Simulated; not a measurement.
C2H6BN, SMILES CN1BC1, a ladder of methods at one geometry

Computed with the program's Python interface.

Notebook, run cell by cell (the value of a cell's last expression is shown):

**Cell 1**
```python
import dft
from ase import Atoms
```

**Cell 2**
```python
atoms = Atoms(["C", "N", "B", "C", "H", "H", "H", "H", "H", "H"], positions=[
    [-0.3661, 1.0965, 0.3712],
    [0.5, 0.3484, -0.4758],
    [-0.2739, -0.9256, -1.0348],
    [0.9, -0.8989, 0.1171],
    [-1.1882, 0.5351, 0.8769],
    [0.1744, 1.7151, 1.116],
    [-0.9074, 1.8877, -0.2764],
    [-1.0083, -1.4388, -1.7099],
    [0.4308, -1.0792, 1.1849],
    [1.8218, -1.2915, -0.1662],
])
c2h6bn = dft.Crystal.molecule_from_ase(atoms)
```

**Cell 3**
```python
base = c2h6bn.calculation().basis(gaussian="def2-SVP")
```

**Cell 4**
```python
methods = ["mp2", "ccsd", "ccsd_t"]
reports = [base.correlation(m).run(threads=1).report for m in methods]
print(f"Hartree-Fock reference {reports[0]['reference_energy_ev'] / 27.211386246:.6f} Ha")
best = reports[-1]["free_energy_ev"] - reports[-1]["reference_energy_ev"]
for method, each in zip(methods, reports):
    gained = each["free_energy_ev"] - each["reference_energy_ev"]
    print(f"{method:8s} total {each['free_energy_ev'] / 27.211386246:.6f} Ha  correlation {gained:9.4f} eV  ({100 * gained / best:.1f} % of the last)")
```
Output:
```text
Hartree-Fock reference -158.140864 Ha
mp2      total -158.673800 Ha  correlation  -14.5019 eV  (89.3 % of the last)
ccsd     total -158.717835 Ha  correlation  -15.7002 eV  (96.7 % of the last)
ccsd_t   total -158.737393 Ha  correlation  -16.2324 eV  (100.0 % of the last)
```

Notes:
- Total energies depend on the basis set; only differences at equal settings carry meaning.
- The geometry is a force-field or estimated start, not a minimum of this method, and the basis set is short of its limit. A lower total doesn't mark the better method: functionals have no common bound, and MP2 and coupled cluster aren't variational.
- Inner cores stay frozen, so this is valence correlation.
- Finished in 10 s on 1 thread of Arm Neoverse V2, on a shared host, peak memory 0.38 GiB.
